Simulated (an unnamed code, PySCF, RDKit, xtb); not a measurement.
# C2H8BSeZn+: a search for the lowest isomer, part 2 of 3

Task: start from the formula C2H8BSeZn+ (charge +1), draw up candidate structures, narrow them down in stages, and characterise the one that lies lowest at 298.15 K.

xtb, the unnamed code and PySCF; isolated molecules.

### Step 6. After refinement

```csv
label,spin,r2SCAN-D4/def2-SVP (kcal/mol),"PBE0-D3(BJ)/pcseg-1, relaxed (kcal/mol)",time
c988a,singlet,0.0,0.0,4.1 min
c345b,singlet,20.5,16.0,7.3 min
c632b,singlet,19.0,20.6,1.9 min
```

c988a: Bond lengths: C1–B3 1.538 Å, C2–B3 1.537 Å, B3–Se4 2.067 Å, Se4–Zn5 2.429 Å, C1–H6 1.105 Å, C1–H7 1.100 Å, C1–H8 1.095 Å, C2–H9 1.097 Å, C2–H10 1.104 Å, C2–H11 1.097 Å, Se4–H12 1.478 Å, Zn5–H13 1.526 Å. Some angles: C1–B3–C2 129.1°, C1–B3–Se4 114.0°, C2–B3–Se4 116.9°, B3–Se4–Zn5 100.6°, B3–C1–H6 106.3°, B3–C1–H7 110.4°, B3–C1–H8 118.4°, B3–C2–H9 115.2°, B3–C2–H10 108.1°, B3–C2–H11 111.6°.

c345b: Bond lengths: C1–C2 1.520 Å, C2–B3 1.532 Å, B3–Se4 2.023 Å, Se4–Zn5 2.440 Å, C1–H6 1.105 Å, C1–H7 1.099 Å, C1–H8 1.095 Å, C2–H9 1.103 Å, C2–H10 1.110 Å, B3–H11 1.191 Å, Se4–H12 1.475 Å, Zn5–H13 1.527 Å. Some angles: C1–C2–B3 120.2°, C2–B3–Se4 117.5°, B3–Se4–Zn5 98.9°, C1–C2–H9 111.9°, C1–C2–H10 110.7°, B3–C2–H9 107.3°, B3–C2–H10 103.2°, C2–C1–H6 111.7°, C2–C1–H7 112.4°, C2–C1–H8 111.9°.

c632b: Bond lengths: C1–B3 1.561 Å, C2–B3 1.564 Å, B3–Se4 2.164 Å, B3–Zn5 2.388 Å, C1–H6 1.098 Å, C1–H7 1.105 Å, C1–H8 1.095 Å, C2–H9 1.096 Å, C2–H10 1.105 Å, C2–H11 1.097 Å, Se4–H12 1.484 Å, Se4–H13 1.478 Å. Some angles: C1–B3–C2 126.6°, C1–B3–Se4 113.3°, C1–B3–Zn5 103.7°, C2–B3–Se4 108.1°, C2–B3–Zn5 103.2°, Se4–B3–Zn5 96.9°, B3–C1–H6 111.1°, B3–C1–H7 107.3°, B3–C1–H8 117.0°, B3–C2–H9 117.1°.

### Step 7. Are they minima? Harmonic frequencies

The lowest few in one piece go on as finalists. Harmonic vibrations at PBE0-D3(BJ)/pcseg-1 test each finalist and give the zero-point energy and the thermal terms. The first, c988a:

Input file input.yaml:

```yaml
crystal:
  periodic: [false, false, false]
  atoms:
    - {symbol: C, position_ang: [-0.405171, -1.726290, 0.014816]}
    - {symbol: C, position_ang: [2.117462, -0.950815, 0.877588]}
    - {symbol: B, position_ang: [0.707119, -0.708133, 0.315902]}
    - {symbol: Se, position_ang: [0.163267, 1.255861, -0.027132]}
    - {symbol: Zn, position_ang: [0.106900, 1.285197, -2.455535]}
    - {symbol: H, position_ang: [-0.778228, -2.076087, 0.994246]}
    - {symbol: H, position_ang: [0.016036, -2.627513, -0.453672]}
    - {symbol: H, position_ang: [-1.276484, -1.392103, -0.557963]}
    - {symbol: H, position_ang: [2.478315, -0.190225, 1.580708]}
    - {symbol: H, position_ang: [2.827924, -0.949125, 0.032259]}
    - {symbol: H, position_ang: [2.200411, -1.938965, 1.346399]}
    - {symbol: H, position_ang: [1.479196, 1.910341, 0.126993]}
    - {symbol: H, position_ang: [0.060670, 1.288587, -3.981142]}
basis:
  gaussian: {orbitals: pcseg-1.json}
phonons: {}
hamiltonian: {xc: pbe0, dispersion: d3bj}
total_charge: 1
scf: {lower_state_search: off}
```

The basis set pcseg-1 is read from a file made from the Basis Set Exchange's data (not shown).

Started as:

```console
$ dft run input.yaml --threads 2 --pin off --max-ram 4350MiB --events-out events.jsonl --progress --plain --runs-dir runs
```

Standard output (excerpt; [...] marks lines left out):

```text
Warning: RAYON_NUM_THREADS=2 ignored (pool sized by the plan → 2); use --threads N
Functional definition: PBE0
  name "PBE0"
[...]
1571 factors; integrals over basis functions are off by at most 7.0e-4 eV
[...]
mean field -116612.71611815 eV, -4285.4382744040 hartree, gradient 6.5e-6 eV, S^2 0.000000; 0 other end points of the search recorded, 0 dependent functions left out
[...]
Atom 12 at     0.060670     1.288587    -3.981142 Å, force    -0.000788    -0.000400     0.000333 eV/Å
Dipole moment:     0.250846    -0.196966     0.110766 e Å
Vibrations: 41.76 50.41 70.53 118.06 216.41 227.78 257.07 342.43 347.97 364.03 420.28 551.54 671.33 696.41 821.28 836.60 881.73 1030.83 1217.68 1325.67 1365.30 1417.31 1422.80 1447.65 1451.96 2005.34 2411.73 3035.64 3040.07 3116.24 3128.24 3172.45 3172.65 cm⁻¹, zero-point energy 2.521664 eV
Checks for a lower state left out: stability, starts, cluster_reference, orbital_swaps, neighbouring_geometries, increment
```

Wall time 12 min (2 threads of Intel Xeon at 2.50GHz (Skylake/Cascade Lake), shared host).

### Step 8. Thermal terms of the finalists

At 298.15 K and 1 atm, ideal gas, rigid rotor and harmonic oscillator:

```csv
label,SMILES,spin,point group,lowest mode (cm⁻¹),zero-point (kcal/mol),G − E (kcal/mol)
c988a,CB(C)[SeH+][ZnH],singlet,C1,42,58.2,34.6
c345b,CCB[SeH+][ZnH],singlet,C1,50,58.7,36.2
c632b,[CH3][B]([CH3])([Zn])[SeH2] ‡,singlet,C1,85,59.7,37.2
```

Chiral structures get −RT ln 2 for their mirror image.

‡ marks the bonded skeleton alone, with all bonds drawn single: no Lewis structure was assigned that passes a check against the bond lengths.

### Step 9. Last filter: a higher level

Each finalist gets a single point at CCSD(T)/def2-SVP + MP2/def2-TZVPP - MP2/def2-SVP.

c988a, CCSD(T)/def2-SVP:

input.yaml: that of step 7 with these lines changed.

```diff
@@ -17,6 +17,4 @@
 basis:
-  gaussian: {orbitals: pcseg-1.json}
-phonons: {}
-hamiltonian: {xc: pbe0, dispersion: d3bj}
+  gaussian: {orbitals: def2-SVP}
 total_charge: 1
-scf: {lower_state_search: off}
+correlation: {method: ccsd_t, frozen_orbitals: {H: 0, C: 1, Se: 9, Zn: 5, B: 1}}
```

Started as:

```console
$ dft run input.yaml --threads 2 --pin off --max-ram 4350MiB --events-out events.jsonl --progress --plain --runs-dir runs
```

Standard output (excerpt; [...] marks lines left out):

```text
Warning: RAYON_NUM_THREADS=2 ignored (pool sized by the plan → 2); use --threads N
Functional definition: HF
  name "HF"
[...]
1458 factors; integrals over basis functions are off by at most 1.3e-3 eV
[...]
mean field -116516.91072699 eV, -4281.9174912183 hartree, gradient 7.0e-6 eV, S^2 0.000000; 0 other end points of the search recorded, 0 dependent functions left out
17 core orbitals not correlated: weight in the atoms' cores, before any rotation towards them, 1.000 or more for the frozen orbitals, at most 0.000 for the correlated occupied ones
reference -116516.91072699 eV, -4281.9174912183 hartree; 27, 27 occupied and 101, 101 virtual orbitals, 1458 factors
second order -26.58095761 eV of doubles, -0.00000000 eV of singles
cycle   1  -26.33043201 eV  change    2.5e-1 eV  update   1.2e-1
[...]
cycle   9  -27.23743679 eV  change   -3.0e-5 eV  update   3.6e-5
perturbative correction -0.80675302 eV, -0.0296476266 hartree
Total energy: -116544.95491680 eV, -4282.9480961847 hartree
```

Wall time 2.1 min (2 threads of Intel Xeon at 2.50GHz (Skylake/Cascade Lake), shared host); peak memory 1.3 GiB.

### Step 10. c988a at MP2/def2-TZVPP

input.yaml: that of step 9 with these lines changed.

```diff
@@ -1 +1,3 @@
+basis:
+  gaussian: {orbitals: def2-TZVPP}
 crystal:
@@ -16,5 +18,3 @@
     - {symbol: H, position_ang: [0.060670, 1.288587, -3.981142]}
-basis:
-  gaussian: {orbitals: def2-SVP}
 total_charge: 1
-correlation: {method: ccsd_t, frozen_orbitals: {H: 0, C: 1, Se: 9, Zn: 5, B: 1}}
+correlation: {method: mp2, frozen_orbitals: {H: 0, C: 1, Se: 9, Zn: 5, B: 1}}
```

Started as:

```console
$ dft run input.yaml --threads 2 --pin off --max-ram 4350MiB --events-out events.jsonl --progress --plain --runs-dir runs
```

Standard output (excerpt; [...] marks lines left out):

```text
Warning: RAYON_NUM_THREADS=2 ignored (pool sized by the plan → 2); use --threads N
Functional definition: HF
  name "HF"
[...]
1946 factors; integrals over basis functions are off by at most 1.2e-3 eV
[...]
mean field -116534.69227608 eV, -4282.5709510943 hartree, gradient 1.2e-6 eV, S^2 0.000000; 0 other end points of the search recorded, 0 dependent functions left out
17 core orbitals not correlated: weight in the atoms' cores, before any rotation towards them, 1.000 or more for the frozen orbitals, at most 0.000 for the correlated occupied ones
reference -116534.69227608 eV, -4282.5709510943 hartree; 27, 27 occupied and 273, 273 virtual orbitals, 1946 factors
second order -42.34902830 eV of doubles, -0.00000000 eV of singles
Total energy: -116577.04130437 eV, -4284.1272491791 hartree
```

Wall time 51 s (2 threads of Intel Xeon at 2.50GHz (Skylake/Cascade Lake), shared host); peak memory 1.1 GiB.

### Step 11. c345b at CCSD(T)/def2-SVP

Input file input.yaml:

```yaml
crystal:
  periodic: [false, false, false]
  atoms:
    - symbol: C
      position_ang: [-0.706546, 0.067429, 1.190389]
    - symbol: C
      position_ang: [-0.847313, 0.552931, -0.243617]
    - symbol: B
      position_ang: [0.399764, 0.843003, -1.084333]
    - symbol: Se
      position_ang: [2.176318, 0.936843, -0.120785]
    - symbol: Zn
      position_ang: [2.183675, -1.290902, 0.873473]
    - symbol: H
      position_ang: [-0.248215, -0.936965, 1.239147]
    - symbol: H
      position_ang: [-0.124563, 0.761072, 1.812643]
    - symbol: H
      position_ang: [-1.679662, -0.045318, 1.680375]
    - symbol: H
      position_ang: [-1.499155, -0.107872, -0.839988]
    - symbol: H
      position_ang: [-1.406905, 1.510314, -0.280445]
    - symbol: H
      position_ang: [0.464263, 1.094879, -2.246341]
    - symbol: H
      position_ang: [3.074565, 0.749121, -1.276125]
    - symbol: H
      position_ang: [2.267995, -2.684977, 1.490157]
basis:
  gaussian:
    orbitals: def2-SVP
total_charge: 1
correlation:
  method: ccsd_t
  frozen_orbitals: {H: 0, C: 1, Se: 9, Zn: 5, B: 1}
```

Started as:

```console
$ dft run input.yaml --threads 2 --pin off --max-ram 4350MiB --events-out events.jsonl --progress --plain --runs-dir runs
```

Standard output (excerpt; [...] marks lines left out):

```text
Warning: RAYON_NUM_THREADS=2 ignored (pool sized by the plan → 2); use --threads N
Functional definition: HF
  name "HF"
[...]
1457 factors; integrals over basis functions are off by at most 1.2e-3 eV
[...]
mean field -116516.22179746 eV, -4281.8921735248 hartree, gradient 7.7e-6 eV, S^2 0.000000; 0 other end points of the search recorded, 0 dependent functions left out
17 core orbitals not correlated: weight in the atoms' cores, before any rotation towards them, 1.000 or more for the frozen orbitals, at most 0.000 for the correlated occupied ones
reference -116516.22179746 eV, -4281.8921735248 hartree; 27, 27 occupied and 101, 101 virtual orbitals, 1457 factors
second order -26.63999320 eV of doubles, -0.00000000 eV of singles
cycle   1  -26.38462249 eV  change    2.6e-1 eV  update   1.3e-1
[...]
cycle   9  -27.31588753 eV  change   -1.8e-5 eV  update   4.0e-5
perturbative correction -0.81583257 eV, -0.0299812939 hartree
Total energy: -116544.35351756 eV, -4282.9259951701 hartree
```

Run time: 2.2 min. Hardware: 2 threads of Intel Xeon at 2.50GHz (Skylake/Cascade Lake), shared host; peak memory 1.3 GiB.

For c632b the log finds that unrestricted Hartree-Fock orbitals lie lower, a sign to watch the closed-shell reference there.

### Step 12. The ranking

Energies in kcal/mol from c988a; G adds the thermal terms to the CCSD(T)/def2-SVP + MP2/def2-TZVPP - MP2/def2-SVP energy. The columns left of the relaxed level are at the tight-binding geometries.

```csv
label,SMILES,spin,GFN2-xTB,HF/STO-3G,r2SCAN-D4/def2-SVP,PBE0-D3(BJ)/pcseg-1,HF/def2-SVP,MP2/def2-SVP,CCSD(T)/def2-SVP + MP2/def2-TZVPP - MP2/def2-SVP,G,share at equilibrium,T1
c988a,CB(C)[SeH+][ZnH],singlet,0.0,0.0,0.0,0.0,0.0,0.0,0.0,0.0,100.0 %,0.011
c345b,CCB[SeH+][ZnH],singlet,0.8,19.1,20.5,16.0,15.9,14.5,15.2,16.8,< 0.1 %,0.011
c632b,[CH3][B]([CH3])([Zn])[SeH2] ‡,singlet,11.7,5.5,19.0,20.6,32.4,21.2,17.6,20.2,< 0.1 %,0.009
```

‡ marks the bonded skeleton alone, with all bonds drawn single: no Lewis structure was assigned that passes a check against the bond lengths.

Lowest found: c988a, `CB(C)[SeH+][ZnH]`, a singlet of point group C1. Bond lengths: C1–B3 1.538 Å, C2–B3 1.537 Å, B3–Se4 2.067 Å, Se4–Zn5 2.429 Å, C1–H6 1.105 Å, C1–H7 1.100 Å, C1–H8 1.095 Å, C2–H9 1.097 Å, C2–H10 1.104 Å, C2–H11 1.097 Å, Se4–H12 1.478 Å, Zn5–H13 1.526 Å. Some angles: C1–B3–C2 129.1°, C1–B3–Se4 114.0°, C2–B3–Se4 116.9°, B3–Se4–Zn5 100.6°, B3–C1–H6 106.3°, B3–C1–H7 110.4°, B3–C1–H8 118.4°, B3–C2–H9 115.2°, B3–C2–H10 108.1°, B3–C2–H11 111.6°.

```xyz
13

C    -0.4052   -1.7263    0.0148
C     2.1175   -0.9508    0.8776
B     0.7071   -0.7081    0.3159
Se    0.1633    1.2559   -0.0271
Zn    0.1069    1.2852   -2.4555
H    -0.7782   -2.0761    0.9942
H     0.0160   -2.6275   -0.4537
H    -1.2765   -1.3921   -0.5580
H     2.4783   -0.1902    1.5807
H     2.8279   -0.9491    0.0323
H     2.2004   -1.9390    1.3464
H     1.4792    1.9103    0.1270
H     0.0607    1.2886   -3.9811
```

### Step 13. Density, orbitals and dipole (PBE0/def2-SVPD)

Input file input.yaml:

```yaml
crystal:
  periodic: [false, false, false]
  atoms:
    - {symbol: C, position_ang: [-0.405171, -1.726290, 0.014816]}
    - {symbol: C, position_ang: [2.117462, -0.950815, 0.877588]}
    - {symbol: B, position_ang: [0.707119, -0.708133, 0.315902]}
    - {symbol: Se, position_ang: [0.163267, 1.255861, -0.027132]}
    - {symbol: Zn, position_ang: [0.106900, 1.285197, -2.455535]}
    - {symbol: H, position_ang: [-0.778228, -2.076087, 0.994246]}
    - {symbol: H, position_ang: [0.016036, -2.627513, -0.453672]}
    - {symbol: H, position_ang: [-1.276484, -1.392103, -0.557963]}
    - {symbol: H, position_ang: [2.478315, -0.190225, 1.580708]}
    - {symbol: H, position_ang: [2.827924, -0.949125, 0.032259]}
    - {symbol: H, position_ang: [2.200411, -1.938965, 1.346399]}
    - {symbol: H, position_ang: [1.479196, 1.910341, 0.126993]}
    - {symbol: H, position_ang: [0.060670, 1.288587, -3.981142]}
basis:
  gaussian: {orbitals: def2-SVPD}
total_charge: 1
hamiltonian: {xc: pbe0}
output: {forces: true, orbitals: {seedname: orbitals}}
```

Started as:

```console
$ dft run input.yaml --threads 2 --pin off --max-ram 4350MiB --events-out events.jsonl --progress --plain --runs-dir runs
```

Standard output (excerpt; [...] marks lines left out):

```text
Warning: RAYON_NUM_THREADS=2 ignored (pool sized by the plan → 2); use --threads N
Functional definition: PBE0
  name "PBE0"
[...]
1943 factors; integrals over basis functions are off by at most 1.2e-3 eV
[...]
mean field -116609.78631958 eV, -4285.3306062924 hartree, gradient 3.1e-5 eV, S^2 0.000000; 0 other end points of the search recorded, 0 dependent functions left out
[...]
Atom 8 at     2.478315    -0.190225     1.580708 Å, force     0.027605     0.079578     0.050551 eV/Å
Atom 9 at     2.827924    -0.949125     0.032259 Å, force     0.051604     0.016920    -0.085024 eV/Å
Atom 10 at     2.200411    -1.938965     1.346399 Å, force     0.004538    -0.080819     0.038215 eV/Å
Atom 11 at     1.479196     1.910341     0.126993 Å, force    -0.040016    -0.025182    -0.025788 eV/Å
Atom 12 at     0.060670     1.288587    -3.981142 Å, force     0.001847    -0.008173     0.116065 eV/Å
Dipole moment:     0.211946    -0.188881     0.157340 e Å
```

It took 22 s on 2 threads of Intel Xeon at 2.50GHz (Skylake/Cascade Lake), shared host; peak memory 0.72 GiB.

### Step 14. Frequencies after a tight-binding relaxation (GFN2-xTB)

Input file start.xyz:

```xyz
13
c988a
C     -0.405171    -1.726290     0.014816
C      2.117462    -0.950815     0.877588
B      0.707119    -0.708133     0.315902
Se     0.163267     1.255861    -0.027132
Zn     0.106900     1.285197    -2.455535
H     -0.778228    -2.076087     0.994246
H      0.016036    -2.627513    -0.453672
H     -1.276484    -1.392103    -0.557963
H      2.478315    -0.190225     1.580708
H      2.827924    -0.949125     0.032259
H      2.200411    -1.938965     1.346399
H      1.479196     1.910341     0.126993
H      0.060670     1.288587    -3.981142
```

Started as:

```console
$ xtb start.xyz --gfn 2 --ohess tight --chrg 1
```

Standard output (excerpt; [...] marks lines left out):

```text
[...]
         ::                     SUMMARY                     ::
         :::::::::::::::::::::::::::::::::::::::::::::::::::::
         :: total energy             -12.896358658482 Eh    ::
         :: gradient norm              0.000116151871 Eh/a0 ::
         :: HOMO-LUMO gap              4.109876440986 eV    ::
         ::.................................................::
         :: SCC energy               -13.039896884376 Eh    ::
         :: -> isotropic ES            0.140839376103 Eh    ::
         :: -> anisotropic ES         -0.005089183698 Eh    ::
         :: -> anisotropic XC          0.005932739550 Eh    ::
         :: -> dispersion             -0.007304545381 Eh    ::
         :: repulsion energy           0.143538225894 Eh    ::
         :: add. restraining           0.000000000000 Eh    ::
         :: total charge               1.000000000000 e     ::
         :::::::::::::::::::::::::::::::::::::::::::::::::::::
[...]
          | TOTAL ENERGY              -12.896358658487 Eh   |
          | TOTAL ENTHALPY            -12.797065504713 Eh   |
          | TOTAL FREE ENERGY         -12.845137942564 Eh   |
          | GRADIENT NORM               0.000116084911 Eh/α |
[...]
```

### Step 15. Electronic excitations (TD-CAM-B3LYP/def2-SVPD)

An in-house driver calls PySCF's response routines at TD-CAM-B3LYP/def2-SVPD; it has no typed input.

Standard output:

```text
coarse grid: 50088 points
cycle   1  E = -4286.0850747751  dE = -6.650e-01  |g| = 5.928e-01  |ddm| = 4.691e+00
cycle   2  E = -4286.0946985374  dE = -9.624e-03  |g| = 6.523e-01  |ddm| = 2.030e+00
cycle   3  E = -4286.1533041064  dE = -5.861e-02  |g| = 6.927e-02  |ddm| = 9.112e-01
cycle   4  E = -4286.1540195918  dE = -7.155e-04  |g| = 2.668e-02  |ddm| = 1.260e-01
cycle   5  E = -4286.1541725306  dE = -1.529e-04  |g| = 4.150e-03  |ddm| = 4.738e-02
cycle   6  E = -4286.1541775616  dE = -5.031e-06  |g| = 1.499e-03  |ddm| = 1.113e-02
final grid: 102712 points
cycle   7  E = -4286.1541626678  dE = -4.165e-07  |g| = 1.321e-03  |ddm| = 6.175e-03
cycle   8  E = -4286.1541627637  dE = -9.586e-08  |g| = 1.269e-03  |ddm| = 4.085e-03
cycle   9  E = -4286.1541630879  dE = -3.243e-07  |g| = 7.671e-05  |ddm| = 1.940e-03
cycle  10  E = -4286.1541630898  dE = -1.897e-09  |g| = 2.152e-05  |ddm| = 1.493e-04
cycle  11  E = -4286.1541630902  dE = -3.311e-10  |g| = 1.394e-05  |ddm| = 7.931e-05
converged SCF energy = -4286.1541630902

Static polarisability (au): isotropic 84.633, principal 71.678 81.166 101.053

Singlet excitations
state   eV       nm        f      main configurations
  1   5.9868    207.1   0.00314   H-1->L 0.70, H->L 0.19
  2   6.3046    196.7   0.01417   H->L 0.46, H->L+1 0.33, H-1->L 0.11
  3   6.6092    187.6   0.02743   H-2->L 0.35, H->L+2 0.23, H->L+1 0.19
  4   6.6595    186.2   0.02024   H-2->L 0.40, H->L+2 0.20, H->L 0.11
  5   6.9185    179.2   0.04552   H-1->L+1 0.67, H->L+2 0.09
  6   7.0622    175.6   0.05254   H-1->L+2 0.41, H->L+2 0.19, H-1->L+3 0.15
  7   7.2036    172.1   0.18473   H-1->L+2 0.31, H-1->L+1 0.20, H->L+3 0.14
  8   7.6062    163.0   0.01376   H->L+4 0.28, H->L+3 0.24, H-1->L+2 0.13

Triplet excitations (Tamm-Dancoff, eV): 5.4160 5.5862 5.9018
```

The roots found:

```csv
excited state,energy (eV),strength
1,5.987,0.0031
2,6.305,0.0142
3,6.609,0.0274
4,6.660,0.0202
5,6.918,0.0455
6,7.062,0.0525
7,7.204,0.1847
8,7.606,0.0138
```

(Part 2 of 3 ends here.)
